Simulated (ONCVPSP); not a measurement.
**An ONCV potential for Pt, from input to tests**

Aim: build the potential from the settings below, then test how well it stands in for the atom: other configurations, scattering, ghost states and the plane-wave cutoff that it needs.

The numbers are computed with ONCVPSP 4.0.1.1 (patched build) (PBE, scalar-relativistic, spin-unpolarised reference atom).

## Step 1: Settings

Typed settings, in words:

- element: platinum (Pt, Z = 78)
- type: optimised norm-conserving Vanderbilt (ONCV)
- frozen core: [Kr] 4d10 4f14
- valence charge: 18
- reference configuration: 5s2 5p6 5d9 6s1
- partial waves: 5s+6s: rc 1.55 bohr, ncon 4, nbas 7, qcut 7.1 1/bohr, 3 projectors, debl 3 Ha; 5p: rc 1.25 bohr, ncon 4, nbas 7, qcut 6.2 1/bohr, 2 projectors, debl 3.4 Ha; 5d: rc 2.45 bohr, ncon 4, nbas 9, qcut 6 1/bohr, 3 projectors, debl 1 Ha
- local potential: polynomial inside 1.10 bohr (lpopt 5, dvloc0 1 Ha)
- core correction: not asked for

The outer shells as boxes (Hund's rule for the drawing; the calculation is spin-unpolarised):

```
[Kr] core
4d [↑↓][↑↓][↑↓][↑↓][↑↓]
4f [↑↓][↑↓][↑↓][↑↓][↑↓][↑↓][↑↓]
5s [↑↓]
5p [↑↓][↑↓][↑↓]
5d [↑↓][↑↓][↑↓][↑↓][↑ ]
6s [↑ ]
```

## Step 2: Generation

Contents of Pt.dat:

```
# ATOM AND REFERENCE CONFIGURATION
# atsym  z   nc   nv     iexc    psfile
  Pt 78.00   10    4        4      upf
#
#   n    l    f
    1    0    2.00
    2    0    2.00
    2    1    6.00
    3    0    2.00
    3    1    6.00
    3    2   10.00
    4    0    2.00
    4    1    6.00
    4    2   10.00
    4    3   14.00
    5    0    2.00
    5    1    6.00
    5    2    9.00
    6    0    1.00
#
# PSEUDOPOTENTIAL AND OPTIMIZATION
# lmax
    2
#
#   l,   rc,      ep,       ncon, nbas, qcut
    0    1.55    0.00    4    7    7.10
    1    1.25    0.00    4    7    6.20
    2    2.45    0.00    4    9    6.00
#
# LOCAL POTENTIAL
# lloc, lpopt,  rc(5),   dvloc0
    4    5    1.10    1.00
#
# VANDERBILT-KLEINMAN-BYLANDER PROJECTORs
# l, nproj, debl
    0    3    3.00
    1    2    3.40
    2    3    1.00
#
# MODEL CORE CHARGE
# icmod, fcfact, rcfact
    0    0.00    0.00
#
# LOG DERIVATIVE ANALYSIS
# epsh1, epsh2, depsh
   -5.00    5.00    0.04
#
# OUTPUT GRID
# rlmax, drl
    6.00    0.01
#
# TEST CONFIGURATIONS
# ncnf
    4
# nvcnf
#   n    l    f
    4
    5    0    2.00
    5    1    6.00
    5    2    9.00
    6    0    0.00
#
    4
    5    0    2.00
    5    1    6.00
    5    2    8.00
    6    0    0.00
#
    4
    5    0    2.00
    5    1    6.00
    5    2    7.00
    6    0    0.00
#
    4
    5    0    1.00
    5    1    6.00
    5    2    9.00
    6    0    1.00
#
```

Started as:

```bash
$ oncvpsp.x < Pt.dat > Pt.out
```

What the program wrote to Pt.out (without the consistency checks and plot data):

```text
ONCVPSP  (Optimized Norm-Conservinng Vanderbilt PSeudopotential)
scalar-relativistic version 4.0.1.1, modified

#   n    l    f        energy (Ha)
    1    0    2.00    -2.8825898E+03
    2    0    2.00    -5.0638549E+02
    2    1    6.00    -4.3878888E+02
    3    0    2.00    -1.1894639E+02
    3    1    6.00    -9.9265241E+01
    3    2   10.00    -7.7944108E+01
    4    0    2.00    -2.5560096E+01
    4    1    6.00    -1.9107263E+01
    4    2   10.00    -1.1275922E+01
    4    3   14.00    -2.5752918E+00
    5    0    2.00    -3.7417935E+00
    5    1    6.00    -2.0586542E+00
    5    2    9.00    -2.2568882E-01
    6    0    1.00    -2.0797764E-01

Reference configufation results
  iterations    29
  all-electron total energy (Ha)   -1.84135155D+04

Begin loop to  construct optimized pseudo wave functions
and semi-local pseudopoentials for all angular momenta

   Wellstate for l =  0  n =  8
     eigenvalue =   2.7920
     asymptotic potential =   3.2920
     half-point radius =  3.6653

Calculating optimized projector #   1

 for l=   0

    Fraction of norm inside rc  0.958510
    Optimizing pswf for qcut=   7.10 a_B^-1,  ecut=  25.20 Ha
    Residual kinetic energy error=  7.84D-05 Ha

    Energy error per electron        Cutoff
         Ha          eV             Ha
         0.01000     0.27211       16.07
         0.00100     0.02721       20.88
         0.00010     0.00272       25.05
         0.00001     0.00027       51.96

Calculating optimized projector #   2

 for l=   0

    Fraction of norm inside rc  0.062292
    Optimizing pswf for qcut=   7.10 a_B^-1,  ecut=  25.20 Ha
    Residual kinetic energy error=  8.87D-05 Ha

    Energy error per electron        Cutoff
         Ha          eV             Ha
         0.01000     0.27211       13.22
         0.00100     0.02721       20.06
         0.00010     0.00272       25.30
         0.00001     0.00027       58.09

Calculating optimized projector #   3

 for l=   0

    Fraction of norm inside rc  0.076792
    Optimizing pswf for qcut=   7.10 a_B^-1,  ecut=  25.20 Ha
    Residual kinetic energy error=  4.44D-04 Ha

    Energy error per electron        Cutoff
         Ha          eV             Ha
         0.01000     0.27211       17.25
         0.00100     0.02721       23.33
         0.00010     0.00272       36.69
         0.00001     0.00027       65.69

   Wellstate for l =  1  n =  7
     eigenvalue =   1.3413
     asymptotic potential =   1.8413
     half-point radius =  3.9465

Calculating optimized projector #   1

 for l=   1

    Fraction of norm inside rc  0.693719
    Optimizing pswf for qcut=   6.20 a_B^-1,  ecut=  19.24 Ha
    Residual kinetic energy error=  1.46D-02 Ha

    Energy error per electron        Cutoff
         Ha          eV             Ha
         0.01000     0.27211       22.79
         0.00100     0.02721       83.40
         0.00010     0.00272       99.06
         0.00001     0.00027      138.17

Calculating optimized projector #   2

 for l=   1

    Fraction of norm inside rc  0.042287
    Optimizing pswf for qcut=   6.20 a_B^-1,  ecut=  19.24 Ha
    Residual kinetic energy error=  3.75D-03 Ha

    Energy error per electron        Cutoff
         Ha          eV             Ha
         0.01000     0.27211       10.08
         0.00100     0.02721       27.04
         0.00010     0.00272       76.14
         0.00001     0.00027       97.06

   Wellstate for l =  2  n =  7
     eigenvalue =   0.7743
     asymptotic potential =   1.2743
     half-point radius =  6.7797

   Wellstate for l =  2  n =  7
     eigenvalue =   1.7743
     asymptotic potential =   2.2743
     half-point radius =  4.2660

Calculating optimized projector #   1

 for l=   2

    Fraction of norm inside rc  0.855184
    Optimizing pswf for qcut=   6.01 a_B^-1,  ecut=  18.05 Ha
    Residual kinetic energy error=  4.59D-06 Ha

    Energy error per electron        Cutoff
         Ha          eV             Ha
         0.01000     0.27211       11.12
         0.00100     0.02721       13.66
         0.00010     0.00272       15.77
         0.00001     0.00027       17.46

Calculating optimized projector #   2

 for l=   2

    Fraction of norm inside rc  0.091008
    Optimizing pswf for qcut=   6.01 a_B^-1,  ecut=  18.05 Ha
    Residual kinetic energy error=  5.31D-06 Ha

    Energy error per electron        Cutoff
         Ha          eV             Ha
         0.01000     0.27211       10.01
         0.00100     0.02721       13.11
         0.00010     0.00272       15.61
         0.00001     0.00027       17.51

Calculating optimized projector #   3

 for l=   2

    Fraction of norm inside rc  0.233653
    Optimizing pswf for qcut=   6.01 a_B^-1,  ecut=  18.05 Ha
    Residual kinetic energy error=  4.06D-05 Ha

    Energy error per electron        Cutoff
         Ha          eV             Ha
         0.01000     0.27211       12.20
         0.00100     0.02721       15.07
         0.00010     0.00272       17.20
         0.00001     0.00027       22.18

Construct Vanderbilt / Kleinmman-Bylander projectors

B matrix Hermiticity error, ll=   0
   1   2    5.7797E-04
   1   3    1.0578E-03
   2   3   -1.7033E-04

  Orthonormal projector coefficients  2.2460E+01  6.5296E+00  1.3762E+00

B matrix Hermiticity error, ll=   1
   1   2   -5.2145E-04

  Orthonormal projector coefficients  1.3839E+01  3.9000E+00

B matrix Hermiticity error, ll=   2
   1   2   -7.9951E-05
   1   3   -2.0623E-04
   2   3   -5.4905E-05

  Orthonormal projector coefficients  5.2049E+00 -9.2972E-01 -5.6162E-01

Pseudoatom total energy -119.086639

Diagnostic tests using Vanderbilt-Kleinman-Bylander pseudopotentials
  1 or more projectors used as specified by nproj input data

   l    rcore       rmatch      e in        delta e   norm test  slope test

   0   1.5577201   1.6050159  -3.7417935   0.0000057   1.0002896   1.0002733
   0   1.5577201   1.6050159  -0.2079776   0.0000057   1.0000521   1.0000420
   0   1.5577201   1.6050159   2.7920224   0.0000809   1.0004002   1.0004002

   1   1.2559204   1.2940529  -2.0586542  -0.0000274   1.0002072   1.0002411
   1   1.2559204   1.2940529   1.3413458   0.0000199   1.0006376   1.0006376

   2   2.4543470   2.5288663  -0.2256888  -0.0000012   1.0000975   1.0001014
   2   2.4543470   2.5288663   0.7743112   0.0000059   1.0001851   1.0001851
   2   2.4543470   2.5288663   1.7743112   0.0000179   1.0001798   1.0001798

 Testing for bound ghosts
   n   l    E NL Schr. Eq   E Basis Diag.   E Cutoff

   1   0       -3.741788       -3.741788    109.15
   2   0       -0.207972       -0.147758    109.15

   2   1       -2.058682       -2.058456    141.05

   3   2       -0.225690       -0.225542     92.15

 Testing for highly-localized positive-energy ghosts
       l    <radius>/rc     E Basis Diag.   E Cutoff

       0        0.278096       13.345533    109.15  WARNING - GHOST(+)

Test configuration 0

   n   l     f        eae           eps        diff
   1   0  2.0000-2882.58977367
   2   0  2.0000 -506.38549181
   2   1  6.0000 -438.78887724
   3   0  2.0000 -118.94638657
   3   1  6.0000  -99.26524108
   3   2 10.0000  -77.94410828
   4   0  2.0000  -25.56009571
   4   1  6.0000  -19.10726267
   4   2 10.0000  -11.27592159
   4   3 14.0000   -2.57529182
   5   0  2.0000   -3.74179352   -3.74178786    5.65D-06
   5   1  6.0000   -2.05865417   -2.05868155   -2.74D-05
   5   2  9.0000   -0.22568882   -0.22569002   -1.21D-06
   6   0  1.0000   -0.20797764   -0.20797196    5.68D-06

    Total energies and differences
      AE_ref= -1.84135155D+04  AE_tst= -1.84135155D+04  dif=  0.00D+00
      PS_ref= -1.19086639D+02  PS_tst= -1.19086639D+02  dif= -1.14D-13
      PSP excitation error=  1.14D-13

Test configuration 1

   n   l     f        eae           eps        diff
   1   0  2.0000-2882.89240984
   2   0  2.0000 -506.68531004
   2   1  6.0000 -439.08875233
   3   0  2.0000 -119.24688898
   3   1  6.0000  -99.56574982
   3   2 10.0000  -78.24436605
   4   0  2.0000  -25.86106209
   4   1  6.0000  -19.40820667
   4   2 10.0000  -11.57675623
   4   3 14.0000   -2.87621042
   5   0  2.0000   -4.04436786   -4.04642662   -2.06D-03
   5   1  6.0000   -2.36315234   -2.36415236   -1.00D-03
   5   2  9.0000   -0.52566799   -0.52604227   -3.74D-04

    Total energies and differences
      AE_ref= -1.84135155D+04  AE_tst= -1.84131776D+04  dif=  3.38D-01
      PS_ref= -1.19086639D+02  PS_tst= -1.18748666D+02  dif=  3.38D-01
      PSP excitation error= -8.87D-05

Test configuration 2

   n   l     f        eae           eps        diff
   1   0  2.0000-2883.36447650
   2   0  2.0000 -507.15873813
   2   1  6.0000 -439.56215014
   3   0  2.0000 -119.71931376
   3   1  6.0000 -100.03816843
   3   2 10.0000  -78.71701409
   4   0  2.0000  -26.33295258
   4   1  6.0000  -19.88008133
   4   2 10.0000  -12.04865177
   4   3 14.0000   -3.34775115
   5   0  2.0000   -4.51160619   -4.51240759   -8.01D-04
   5   1  6.0000   -2.82397749   -2.82441946   -4.42D-04
   5   2  8.0000   -0.95099938   -0.95039103    6.08D-04

    Total energies and differences
      AE_ref= -1.84135155D+04  AE_tst= -1.84124439D+04  dif=  1.07D+00
      PS_ref= -1.19086639D+02  PS_tst= -1.18014828D+02  dif=  1.07D+00
      PSP excitation error= -1.87D-04

Test configuration 3

   n   l     f        eae           eps        diff
   1   0  2.0000-2883.90083496
   2   0  2.0000 -507.69692379
   2   1  6.0000 -440.10034570
   3   0  2.0000 -120.25504433
   3   1  6.0000 -100.57389057
   3   2 10.0000  -79.25320425
   4   0  2.0000  -26.86717748
   4   1  6.0000  -20.41421329
   4   2 10.0000  -12.58272502
   4   3 14.0000   -3.88099001
   5   0  2.0000   -5.03602414   -5.03402527    2.00D-03
   5   1  6.0000   -3.33861310   -3.33713541    1.48D-03
   5   2  7.0000   -1.42458938   -1.42114205    3.45D-03

    Total energies and differences
      AE_ref= -1.84135155D+04  AE_tst= -1.84112599D+04  dif=  2.26D+00
      PS_ref= -1.19086639D+02  PS_tst= -1.16832481D+02  dif=  2.25D+00
      PSP excitation error=  1.42D-03

Test configuration 4

   n   l     f        eae           eps        diff
   1   0  2.0000-2883.19888195
   2   0  2.0000 -506.96785272
   2   1  6.0000 -439.37227927
   3   0  2.0000 -119.52170366
   3   1  6.0000  -99.84065315
   3   2 10.0000  -78.51904761
   4   0  2.0000  -26.13518623
   4   1  6.0000  -19.68190243
   4   2 10.0000  -11.84863075
   4   3 14.0000   -3.14143408
   5   0  1.0000   -4.25383337   -4.28599491   -3.22D-02
   5   1  6.0000   -2.54708058   -2.56425514   -1.72D-02
   5   2  9.0000   -0.64657789   -0.64495567    1.62D-03
   6   0  1.0000   -0.51967112   -0.52167198   -2.00D-03

    Total energies and differences
      AE_ref= -1.84135155D+04  AE_tst= -1.84095285D+04  dif=  3.99D+00
      PS_ref= -1.19086639D+02  PS_tst= -1.15080345D+02  dif=  4.01D+00
      PSP excitation error= -1.93D-02
```

Wall time 6.8 s (1 thread of Neoverse-N1, shared host).

Partial waves on a coarse radial grid (AE all-electron, PS pseudo):

```
r (bohr)    5s AE   5s PS
   0.123   0.4320  0.1869
   0.245  -0.3185  0.3796
   0.368  -0.6273  0.5803
   0.490   0.0089  0.7730
   0.613   0.7031  0.9385
   0.735   1.1043  1.0504
   0.858   1.2283  1.0934
   0.980   1.1715  1.0625
   1.103   1.0246  0.9672
   1.225   0.8503  0.8302
   1.348   0.6797  0.6759
   1.470   0.5310  0.5307
   1.593   0.4067  0.4066
   1.715   0.3080  0.3080
   1.838   0.2306  0.2305
   1.960   0.1717  0.1716
   2.083   0.1268  0.1267
   2.205   0.0934  0.0934
   2.328   0.0684  0.0684
   2.450   0.0501  0.0501
   2.573   0.0365  0.0364
   2.695   0.0266  0.0266
   2.818   0.0193  0.0193
   2.940   0.0140  0.0140
   3.063   0.0101  0.0101
   3.185   0.0073  0.0073
```

## Step 3: The configuration tests of the same run

Energies count from the reference configuration 5s2 5p6 5d9 6s1; the error is all-electron less pseudo.

```tsv
valence configuration	charge	ΔE all-electron (eV)	error AE − PS (meV)
5s2 5p6 5d9 6s0	+1	9.194	-2.4
5s2 5p6 5d8 6s0	+2	29.160	-5.1
5s2 5p6 5d7 6s0	+3	61.377	+39
5s1 5p6 5d9 6s1	+1	108.492	-525
```

## Step 4: Scattering by logarithmic derivatives

Taken from the files of the generation run. The phase is arctan(r·R′/R) of the radial function R, unwrapped, with energies in Ha. A pole is an energy at which the radial function vanishes at the test radius. The pseudo phase is shifted by a multiple of π to meet the all-electron one at the reference energy. Levels narrower than the energy grid can be missing from the poles. The last column is the largest difference on the grid between −0.5 and +0.5 Ha.

| channel | radius (bohr) | reference (Ha) | poles AE | poles PS | window around the reference with phases within 0.05 rad (Ha) | largest difference near zero (rad) |
| --- | --- | --- | --- | --- | --- | --- |
| s | 1.58 | -0.21 | -3.29 | -3.29 | the whole range | 0.000 |
| p | 1.27 | -2.06 | 0.87 | 0.87 | the whole range | 0.000 |
| d | 2.48 | -0.23 | 0.02, 3.56 | 0.02, 3.56 | the whole range | 0.000 |

Phases (rad) along the scan:

```
E (Ha)    s AE    s PS    p AE    p PS
 -4.96   1.001   1.001   0.822   0.822
 -4.48   0.474   0.475   0.613   0.612
 -4.00  -1.024  -1.024   0.274   0.274
 -3.52  -1.486  -1.486  -0.202  -0.203
 -3.04  -1.634  -1.634  -0.662  -0.662
 -2.56  -1.716  -1.716  -0.975  -0.975
 -2.08  -1.780  -1.780  -1.169  -1.169
 -1.60  -1.841  -1.841  -1.294  -1.294
 -1.12  -1.909  -1.909  -1.379  -1.379
 -0.64  -1.997  -1.997  -1.443  -1.443
 -0.16  -2.124  -2.124  -1.492  -1.492
  0.32  -2.330  -2.330  -1.532  -1.532
  0.80  -2.689  -2.689  -1.566  -1.566
  1.28  -3.247  -3.247  -1.597  -1.597
  1.76  -3.779  -3.779  -1.625  -1.625
  2.24  -4.103  -4.103  -1.652  -1.652
  2.72  -4.288  -4.288  -1.679  -1.679
  3.20  -4.401  -4.401  -1.707  -1.707
  3.68  -4.476  -4.476  -1.736  -1.737
  4.16  -4.531  -4.531  -1.769  -1.770
  4.64  -4.572  -4.572  -1.807  -1.808
```

## Step 5: Convergence and ghost test

From the same output: the cutoffs (Ha) at which the residual kinetic energy of the hardest occupied pseudo-wave falls to 1 and 0.1 mHa per electron are 83 Ha and 99 Ha.

The program's own ghost test: no bound ghost flagged; GHOST(+) flagged for s at 363.2 eV.

Cutoff (Ha) at which the first wave of each channel reaches a given error (Ha per electron):

```
  error     s      p     d
1.0e-02  16.1   22.8  11.1
3.2e-03  18.8   67.8  12.6
1.0e-03  20.9   83.4  13.7
3.2e-04  22.7   92.0  14.8
1.0e-04  25.1   99.1  15.8
3.2e-05  40.8  120.9  16.6
1.0e-05  52.0  138.2  17.5
```

## Step 6: Outcome

```
                                                quantity                          value
  cutoffs for 1 and 0.1 mHa per electron, occupied waves                83 Ha and 99 Ha
                                            bound ghosts                     none found
                                          GHOST(+) flags                    s at 363 eV
                            largest test error (AE − PS)  -525 meV, for 5s1 5p6 5d9 6s1
largest phase difference near zero energy, channels read                      0.000 rad
```

What this shows: The worst unpolarised test, 5s1 5p6 5d9 6s1, is off by 525 meV on 108.5 eV; by total energies transferability rates as poor. That test lies far up in energy; among those under 40 eV, nearer to bonding, the largest error is 5.1 meV. By its cutoff, 83 Ha for the looser tolerance, it is very hard. At the looser tolerance the 5p wave is the slowest; 5s needs 21 Ha. The program's ghost test flags no bound state. Near zero energy the phases of the channels with partial waves agree within 0.001 rad. The program also flags highly localised states, GHOST(+) (s). These are tests on the free atom; a crystal test is still owed.
